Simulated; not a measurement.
# TiSb3: a trial structure relaxed, part 3 of 3

Aim: relax TiSb3 from this start, Na3As type (P6_3/mmc, No. 194), and see where it ends.

DFT PBE, scalar-relativistic, plane waves, PAW. Earlier steps stand in the parts before.

## Step 4: Full relaxation


input.yaml

```yaml
crystal:
  lattice:
    - [4.9486931895, 0.0, 0.0]
    - [-2.4743465947, 4.2856940176, 0.0]
    - [0.0, 0.0, 9.3806764017]
  atoms:
    - { symbol: Ti, position: [0.3333333333, 0.6666666667, 0.25] }
    - { symbol: Ti, position: [0.6666666667, 0.3333333333, 0.75] }
    - { symbol: Sb, position: [0.0, 0.0, 0.25] }
    - { symbol: Sb, position: [0.0, 0.0, 0.75] }
    - { symbol: Sb, position: [0.3333333333, 0.6666666667, 0.5693997016] }
    - { symbol: Sb, position: [0.6666666667, 0.3333333333, 0.0693997016] }
    - { symbol: Sb, position: [0.3333333333, 0.6666666667, 0.9306002984] }
    - { symbol: Sb, position: [0.6666666667, 0.3333333333, 0.4306002984] }
basis:
  ecutwfc: 420
kpoints:
  mp_grid: { grid: [12, 12, 4] }
hamiltonian:
  xc: pbe
scf:
  occupations: { method: gaussian, width: 0.1 }
output:
  forces: true
  stress: true
  eigenvalues: true
relax:
  adjacent_minimum: "off"
  f_tol: 0.01
  max_steps: 80
  cell: { stress_tol: 0.05 }
```

The run is started by

```console
$ dft run input.yaml --threads 1 --pin off --max-ram 2560MiB --backend cpu --events-out ev --progress --plain --runs-dir out
```

Log:

```text
Warning: RAYON_NUM_THREADS=1 ignored (pool sized by the plan → 1); use --threads N
Engine: dft, aarch64-unknown-linux-gnu
Pseudopotentials: kind: paw
Pseudopotential: Ti, paw, valence charge 12, recommended cutoff 420 eV (normal), Ti.paw
Pseudopotential: Sb, paw, valence charge 15, recommended cutoff 420 eV (normal), Sb.paw
Functional definition: PBE
  parameter kappa = 0.804
  parameter beta = 0.06672455060314922
  exchange = pbe_x(kappa = kappa, mu = beta*pi^2/3)
  correlation = pbe_c(beta = beta)
Crystal: 8 atoms, lattice volume = 198.951 Å³
Basis set: ecut = 420 eV, 3913 PW (Γ), exchange–correlation on 72×72×128 points (8 copies of the dense FFT grid, shifted against one another)
Bands: 69, of which v1, the nominal top of the filled ones, is band 57 counted from 1 (56 counted from 0)
Symmetry: 24 space group operations
Space group: P63/mmc (ITA 194), of the structure as read, at distance tolerance 5.8e-5 Å
k-points: 57 of 576
Non-local potential: Ti, projectors of the file, l = 0: 3, l = 1: 2, l = 2: 3, l = 3: 1
Non-local potential: Sb, projectors of the file, l = 0: 2, l = 1: 2, l = 2: 2, l = 3: 2
PAW form: soft (Blöchl's): semilocal exchange-correlation on the pseudo side does not see the compensation charge
PAW one-centre angular grid: Ti, 590 points (default); XC on 64 Gauss nodes
PAW one-centre angular grid: Sb, 590 points (default); XC on 64 Gauss nodes
Initial density: superposition of atomic densities (neutral atoms: chi_scale 0, normalization atom), corrected by the library's trained network
Initial wavefunctions: pseudopotential atomic-orbital guess
Functional: x = pbe(κ = 0.804, μ = 0.2195149727645171), c = pbe(β = 0.06672455060314922)
SCF iter   1: F=—  HF=-43906.476090 eV  |F-HF|=—  |Δ(HF+E_count)|=         —  Δρ=4.73e-3  dr2=9.31e-2  ethr=1.77e-3  ⟨swp⟩=6.1  Hψ=16632  notcnv=0
preconditioner: auto → Kerker (q_TF=auto, 2.486 Å⁻¹)  [metal: Δε(μ)=0.006 eV  Ē_g=6.236 eV  σ=0.100 eV  W_gap=0.03  n_scr=36 (ndim 8)  ℏωp=16.2 eV  f_vac=0.000  D(μ)=9.30/eV (n_scr^D=80)]
SCF iter   2: F=—  HF=-43906.470838 eV  |F-HF|=—  |Δ(HF+E_count)|=   5.25e-3  Δρ=2.42e-3  dr2=2.60e-2  ethr=8.17e-5  ⟨swp⟩=1.1  Hψ=4564  notcnv=0
SCF iter   3: F=—  HF=-43906.468947 eV  |F-HF|=—  |Δ(HF+E_count)|=   1.89e-3  Δρ=4.09e-4  dr2=7.95e-4  ethr=2.28e-5  ⟨swp⟩=2.0  Hψ=4159  notcnv=0
SCF iter   4: F=—  HF=-43906.468817 eV  |F-HF|=—  |Δ(HF+E_count)|=   1.30e-4  Δρ=1.33e-4  dr2=6.75e-5  ethr=6.97e-7  ⟨swp⟩=2.0  Hψ=4824  notcnv=0
SCF iter   5: F=—  HF=-43906.468835 eV  |F-HF|=—  |Δ(HF+E_count)|=   1.80e-5  Δρ=5.53e-5  dr2=1.25e-5  ethr=5.92e-8  ⟨swp⟩=2.0  Hψ=4744  notcnv=0
SCF iter   6: F=—  HF=-43906.468838 eV  |F-HF|=—  |Δ(HF+E_count)|=   2.83e-6  Δρ=2.35e-5  dr2=2.27e-6  ethr=1.10e-8  ⟨swp⟩=2.0  Hψ=4803  notcnv=0
SCF iter   7: F=-43906.468839 eV  HF=-43906.468839 eV  |F-HF|=1.59e-8  |Δ(HF+E_count)|=   7.61e-7  Δρ=6.43e-6  dr2=8.82e-8  ethr=8.77e-11  ⟨swp⟩=8.1  Hψ=17551  notcnv=0
SCF 1 converged in 7 iterations: F = -43906.468839 eV  dr2 = 8.82e-8
relax step   1: F+E_penalty+E_count = -43906.46883863 eV  Δ(F+E_penalty+E_count) = +0.000e0 eV  max|allowed force component| = 3.757e-4 eV/Å  Δτ_max = 0.0000 Å  P = -0.060 GPa  Ω = 198.951 Å³  (7 SCF iters, dr2 threshold 1.00e-7 eV, accepted)
Crystal: 8 atoms, lattice volume = 198.573 Å³
Basis set: ecut = 420 eV, 3901 PW (Γ), exchange–correlation on 72×72×128 points (8 copies of the dense FFT grid, shifted against one another)
Initial density: handed on by an earlier stage of this run
Initial wavefunctions: those handed on with the density
iter 1 solved again at ethr=7.92e-7 eV; its pass at ethr=3.10e-3 eV (dr2=9.03e-4 eV) is discarded
SCF iter   1: F=—  HF=-43906.469898 eV  |F-HF|=—  |Δ(HF+E_count)|=         —  Δρ=5.11e-4  dr2=1.07e-3  ethr=7.92e-7  ⟨swp⟩=2.3  Hψ=17408  notcnv=0
preconditioner: auto → Kerker (q_TF=auto, 2.487 Å⁻¹)  [metal: Δε(μ)=0.015 eV  Ē_g=6.208 eV  σ=0.100 eV  W_gap=0.08  n_scr=36 (ndim 8)  ℏωp=16.2 eV  f_vac=0.000  D(μ)=9.43/eV (n_scr^D=86)]
SCF iter   2: F=—  HF=-43906.469801 eV  |F-HF|=—  |Δ(HF+E_count)|=   9.67e-5  Δρ=2.87e-4  dr2=3.45e-4  ethr=7.92e-7  ⟨swp⟩=1.1  Hψ=3936  notcnv=0
SCF iter   3: F=—  HF=-43906.469745 eV  |F-HF|=—  |Δ(HF+E_count)|=   5.60e-5  Δρ=3.86e-5  dr2=4.93e-6  ethr=3.03e-7  ⟨swp⟩=2.0  Hψ=4131  notcnv=0
SCF iter   4: F=—  HF=-43906.469756 eV  |F-HF|=—  |Δ(HF+E_count)|=   1.04e-5  Δρ=1.13e-5  dr2=3.20e-7  ethr=4.32e-9  ⟨swp⟩=2.0  Hψ=5024  notcnv=0
iter 5 did not close the SCF: its close was put off for the readings that it lacked (scf_convergence_deferred on its scf_iter line)
SCF iter   5: F=-43906.469756 eV  HF=-43906.469756 eV  |F-HF|=1.44e-9  |Δ(HF+E_count)|=   2.37e-8  Δρ=2.75e-6  dr2=2.09e-8  ethr=2.81e-10  ⟨swp⟩=2.0  Hψ=6798  notcnv=0
SCF iter   6: F=-43906.469756 eV  HF=-43906.469756 eV  |F-HF|=1.29e-9  |Δ(HF+E_count)|=   3.08e-9  Δρ=1.17e-6  dr2=5.48e-9  ethr=1.83e-11  ⟨swp⟩=2.0  Hψ=11587  notcnv=0
SCF 2 converged in 6 iterations: F = -43906.469756 eV  dr2 = 5.48e-9
relax step   2: F+E_penalty+E_count = -43906.46975565 eV  Δ(F+E_penalty+E_count) = -9.170e-4 eV  max|allowed force component| = 1.684e-3 eV/Å  Δτ_max = 0.0012 Å  P = +0.012 GPa  Ω = 198.573 Å³  energy of the carried Pulay correction = +7.671e-5 eV  (6 SCF iters, dr2 threshold 2.26e-7 eV, accepted)
Initial wavefunctions: pseudopotential atomic-orbital guess (no wavefunctions were taken with the density)
iter 1 solved again at ethr=7.39e-8 eV; its pass at ethr=3.10e-3 eV (dr2=8.42e-5 eV) is discarded
SCF iter   1: F=—  HF=-43906.469673 eV  |F-HF|=—  |Δ(HF+E_count)|=         —  Δρ=1.49e-5  dr2=1.72e-8  ethr=7.39e-8  ⟨swp⟩=4.0  Hψ=26089  notcnv=0
eigensolver tolerance schedule: the retry pair's looser diagonalisation over-reported the residual by 4904.20 of it (diagonalisation noise at 0.13 of the residual, at the tolerance the schedule requests for it); recorded, not acted on — ethr = c·dr2/N_el stays at c = 1.0e-1
preconditioner: auto → Kerker (q_TF=auto, 2.487 Å⁻¹)  [metal: Δε(μ)=0.016 eV  Ē_g=6.211 eV  σ=0.100 eV  W_gap=0.09  n_scr=36 (ndim 8)  ℏωp=16.2 eV  f_vac=0.000  D(μ)=9.41/eV (n_scr^D=80)]
SCF iter   2: F=—  HF=-43906.469684 eV  |F-HF|=—  |Δ(HF+E_count)|=   1.01e-5  Δρ=7.58e-6  dr2=6.27e-9  ethr=1.51e-11  ⟨swp⟩=3.0  Hψ=7992  notcnv=0
SCF iter   3: F=—  HF=-43906.469684 eV  |F-HF|=—  |Δ(HF+E_count)|=   7.59e-7  Δρ=5.46e-7  dr2=8.91e-10  ethr=5.50e-12  ⟨swp⟩=2.3  Hψ=4574  notcnv=0
SCF iter   4: F=—  HF=-43906.469684 eV  |F-HF|=—  |Δ(HF+E_count)|=  8.73e-11  Δρ=3.11e-7  dr2=2.99e-10  ethr=1.00e-12  ⟨swp⟩=1.4  Hψ=3980  notcnv=0
iter 5 did not close the SCF: its close was put off for the readings that it lacked (scf_convergence_deferred on its scf_iter line)
SCF iter   5: F=-43906.469684 eV  HF=-43906.469684 eV  |F-HF|=2.18e-11  |Δ(HF+E_count)|=  5.60e-10  Δρ=9.28e-8  dr2=2.25e-11  ethr=1.00e-12  ⟨swp⟩=1.2  Hψ=3955  notcnv=0
SCF iter   6: F=-43906.469684 eV  HF=-43906.469684 eV  |F-HF|=0.00e0  |Δ(HF+E_count)|=  7.28e-12  Δρ=3.28e-8  dr2=1.13e-12  ethr=1.00e-12  ⟨swp⟩=3.0  Hψ=12432  notcnv=0
SCF 3 converged in 6 iterations: F = -43906.469684 eV  dr2 = 1.13e-12
relax step   3: F+E_penalty+E_count = -43906.46968429 eV  Δ(F+E_penalty+E_count) = +7.136e-5 eV  max|allowed force component| = 1.686e-3 eV/Å  Δτ_max = 0.0000 Å  P = +0.013 GPa  Ω = 198.573 Å³  stress off target by 1.49e-2 GPa  SCF on the basis re-selected at this cell (its energy is not comparable with the rows above)  (6 SCF iters)
basis re-selected at this cell: Δ(F+E_penalty+E_count) = +7.136e-5 eV, ΔP = +0.000 GPa vs the last step (what re-selecting the basis moved, of the pressure what is left beyond the Pulay correction that the steps carried, after the strain that the cell walked since its last selection, with what the two solves' SCF thresholds leave and, on support functions, any second-order correction that the steps lacked; it is no measure of the basis error at this ecutwfc). This SCF's stress stands 1.49e-2 GPa from its target on what of the cell is left free (relax.cell.stress_tol is 5.00e-2 GPa) and its largest allowed force component is 1.69e-3 eV/Å (relax.f_tol is 1.00e-2 eV/Å): within both
SCF converged after 6 iterations
Free energy (F): -43906.469684 eV
Harris-Foulkes:  -43906.469684 eV  (|F-HF|=0.00e0)
Internal energy: -43906.422644 eV  (E = F + TS)
E sigma→0 (E₀):  -43906.446164 eV
Entropy (-TS):   -0.047041 eV (-5.880 meV/atom)
Fermi energy:    11.773182 eV
--- Per-component energies (eV) ---
  E_band       = -1204.343312
  E_kinetic    = 1786.582638
  E_local      = -10598.123131  (includes V_loc(G=0)·N_el)
  E_nonlocal   = 2192.717368
  E_hartree    = 4773.387572
  E_xc         = -1026.554790
  E_vxc        = -822.801101  (∫ρ·V_xc dr)
  E_paw        = -29548.247572  (= ΣΔE_a)
  E_vpaw       = -3309.494468  (= ΣTr[D̂ρ^β])
  E_aug_tail   = 0.000228  (compensation charges beyond the density's cutoff)
  E_ewald      = -11486.184956
  E_smearing   = -0.047041  (= −TS)
  E_closure    = -0.000000  (closes the sum)
  Σ components = -43906.469684   (vs F -43906.469684, Δ=0.00e0)
--- Forces (eV/Å), atoms counted from 1 ---
  atom   1  Ti     0.00000000     0.00000000    -0.00000000
  atom   2  Ti    -0.00000000    -0.00000000     0.00000000
  atom   3  Sb    -0.00000000    -0.00000000     0.00000000
  atom   4  Sb     0.00000000     0.00000000    -0.00000000
  atom   5  Sb    -0.00000000     0.00000000     0.00168620
  atom   6  Sb    -0.00000000    -0.00000000     0.00168620
  atom   7  Sb     0.00000000     0.00000000    -0.00168620
  atom   8  Sb     0.00000000    -0.00000000    -0.00168620
  max |Σ_I F_I| component: 5.38e-17 eV/Å
--- Stress (GPa, compression-positive) ---
        0.014867      -0.000000       0.000000
       -0.000000       0.014867      -0.000000
        0.000000      -0.000000       0.008343
  P = ⅓ Tr σ = 0.0127 GPa (0.127 kbar)
--- Band table (eV; the first three rows and the last of 57) ---
  k-point 0: bands = ["-45.4307", "-45.4306", "-21.7297", "-21.7296", "-21.6966", "-21.6966", "-21.6963", "-21.6963", "-17.4348", "-17.4348", "-17.4340", "-17.4340", "-17.4041", "-17.4041", "-17.4035", "-17.4035", "-17.3471", "-17.3404", "-17.3404", "-17.3338", "-17.3309", "-17.3309", "-17.3168", "-17.3168", "-17.3085", "-17.3076", "-17.3076", "-17.2968", "-17.0191", "-17.0179", "-16.9824", "-16.9824", "-16.9819", "-16.9819", "-16.9158", "-16.9158", "-16.9151", "-16.9151", "-0.5690", "0.8504", "1.0976", "3.8895", "4.9544", "5.4257", "8.1848", "8.1848", "8.4168", "8.4168", "9.0693", "9.1328", "9.1328", "9.4039", "9.5903", "10.0839", "10.0839", "11.0948", "11.8974", "11.8974", "12.2627", "12.2627", "12.8559", "12.8559", "13.1543", "13.1543", "13.2782", "13.3863", "13.6724", "13.7509", "13.7509"]
  k-point 1: bands = ["-45.4307", "-45.4306", "-21.7297", "-21.7296", "-21.6965", "-21.6965", "-21.6964", "-21.6964", "-17.4347", "-17.4347", "-17.4341", "-17.4341", "-17.4040", "-17.4040", "-17.4036", "-17.4036", "-17.3447", "-17.3394", "-17.3394", "-17.3350", "-17.3330", "-17.3330", "-17.3148", "-17.3148", "-17.3086", "-17.3086", "-17.3076", "-17.2990", "-17.0190", "-17.0181", "-16.9823", "-16.9823", "-16.9820", "-16.9820", "-16.9157", "-16.9157", "-16.9152", "-16.9152", "-0.4682", "0.3115", "1.7681", "3.4453", "5.1476", "5.4123", "8.2049", "8.2049", "8.3594", "8.3594", "9.2694", "9.2694", "9.3427", "9.4006", "9.5386", "9.9175", "9.9175", "11.2867", "12.0152", "12.0152", "12.1423", "12.4400", "12.4400", "12.6110", "12.6110", "13.1496", "13.1496", "13.2946", "13.8636", "13.8636", "14.2092"]
  k-point 2: bands = ["-45.4306", "-45.4306", "-21.7296", "-21.7296", "-21.6965", "-21.6965", "-21.6965", "-21.6965", "-17.4344", "-17.4344", "-17.4344", "-17.4344", "-17.4037", "-17.4037", "-17.4037", "-17.4037", "-17.3393", "-17.3393", "-17.3366", "-17.3366", "-17.3366", "-17.3366", "-17.3113", "-17.3113", "-17.3113", "-17.3113", "-17.3039", "-17.3039", "-17.0185", "-17.0185", "-16.9821", "-16.9821", "-16.9821", "-16.9821", "-16.9154", "-16.9154", "-16.9154", "-16.9154", "-0.1700", "-0.1700", "2.6226", "2.6226", "5.3400", "5.3400", "8.2665", "8.2665", "8.2665", "8.2665", "9.3340", "9.3340", "9.5795", "9.5795", "9.5795", "9.5795", "10.4494", "10.4494", "12.2755", "12.2755", "12.2755", "12.2755", "12.4326", "12.4326", "12.8411", "12.8411", "12.8411", "12.8411", "14.1101", "14.1101", "14.1101"]
  k-point 56: bands = ["-45.4306", "-45.4306", "-21.7298", "-21.7298", "-21.6967", "-21.6967", "-21.6955", "-21.6955", "-17.4471", "-17.4471", "-17.4041", "-17.4041", "-17.4027", "-17.4027", "-17.3704", "-17.3704", "-17.3574", "-17.3574", "-17.3555", "-17.3555", "-17.3505", "-17.3505", "-17.3138", "-17.3138", "-17.3127", "-17.3127", "-17.2942", "-17.2942", "-17.0157", "-17.0157", "-16.9854", "-16.9854", "-16.9828", "-16.9828", "-16.9216", "-16.9216", "-16.9205", "-16.9205", "1.6834", "1.6834", "2.3696", "2.3696", "2.4550", "2.4550", "7.3547", "7.3547", "7.4411", "7.4411", "7.5113", "7.5113", "10.5876", "10.5876", "10.8564", "10.8564", "11.0886", "11.0886", "12.4370", "12.4370", "12.6309", "12.6309", "13.0207", "13.0207", "13.1104", "13.1104", "14.3399", "14.3399", "14.9311", "14.9311", "14.9833"]
--- Relaxed structure (2 steps of the walk, 2 accepted, 1 SCFs on fresh bases) ---
  F+E_penalty+E_count = -43906.46968429 eV   max|allowed force component| = 1.686e-3 eV/Å   (the final SCF, on the basis selected at the relaxed cell)
  cell:  # Å, volume = 198.5731 Å³
    - [4.953945150461255, -2.8898080757731793e-11, 1.0884065353149862e-34]
    - [-2.476972575205601, 4.290242349268619, -3.085563403447052e-35]
    - [1.0315844113162628e-34, 5.157922056581314e-35, 9.343021163561101]
  atoms:
    - { symbol: Ti, position: [0.33333333333333337, 0.6666666666666667, 0.25] }
    - { symbol: Ti, position: [0.6666666666666666, 0.3333333333333333, 0.75] }
    - { symbol: Sb, position: [1.8049363586010854e-33, -2.2469288934534707e-35, 0.25] }
    - { symbol: Sb, position: [-1.6637063435145066e-33, 9.73669187577938e-35, 0.75] }
    - { symbol: Sb, position: [0.33333333333333337, 0.6666666666666667, 0.5695304988025286] }
    - { symbol: Sb, position: [0.6666666666666666, 0.3333333333333333, 0.06953049880252869] }
    - { symbol: Sb, position: [0.33333333333333337, 0.6666666666666667, 0.9304695011974714] }
    - { symbol: Sb, position: [0.6666666666666666, 0.3333333333333333, 0.43046950119747135] }
```

It took 2.4 min on 1 thread of Arm Neoverse V2, shared host; peak memory 0.81 GiB.

Relaxation path:

| step | E - E(step 1) (eV/cell) | largest force component (eV/Å) | pressure (GPa) | volume (Å³) |
| --- | --- | --- | --- | --- |
| 1 | 0.0000 | 0.0004 | -0.06 | 198.95 |
| 2 | -0.0009 | 0.0017 | 0.01 | 198.57 |
| 3 | -0.0008 | 0.0017 | 0.01 | 198.57 |

Step 1 is the start. Step 3 repeats the geometry before it on a plane-wave basis chosen anew for that cell, so its energy need not be comparable with the rows above.

|  | before | after | change |
| --- | --- | --- | --- |
| a (Å) | 4.949 | 4.954 | +0.1 % |
| b (Å) | 4.949 | 4.954 | +0.1 % |
| c (Å) | 9.381 | 9.343 | -0.4 % |
| volume (Å³/atom) | 24.87 | 24.82 | -0.2 % |
| shortest distance (Å) | 2.857 | 2.860 | +0.1 % |
| space group (0.01 Å) | P6_3/mmc | P6_3/mmc | same |

Forces and stress were held to the start's 24 operations: a distortion of lower symmetry was not tested.

## Step 5: Results

What follows sums up all 3 parts. Changes of volume or cell count from the first structure of part 1.

Formation energies count from the elements, computed with the same settings in runs not shown here.

```
                          quantity                                                                       value
                              cell  a = 4.954 Å, b = 4.954 Å, c = 9.343 Å, α = 90.00°, β = 90.00°, γ = 120.00°
                       space group                                                          P6_3/mmc (No. 194)
                            volume                                                               24.82 Å³/atom
                   gap on the mesh                                                                none (metal)
formation energy from the elements                                                              -0.023 eV/atom
```

**Reading.** The space group stayed P6_3/mmc, and from the first guess the volume went from 28.39 to 24.82 Å³/atom. With -0.02 eV/atom it lies under the elements, which doesn't yet make it stable against other compounds of them. The runs treat Sb without spin-orbit coupling.
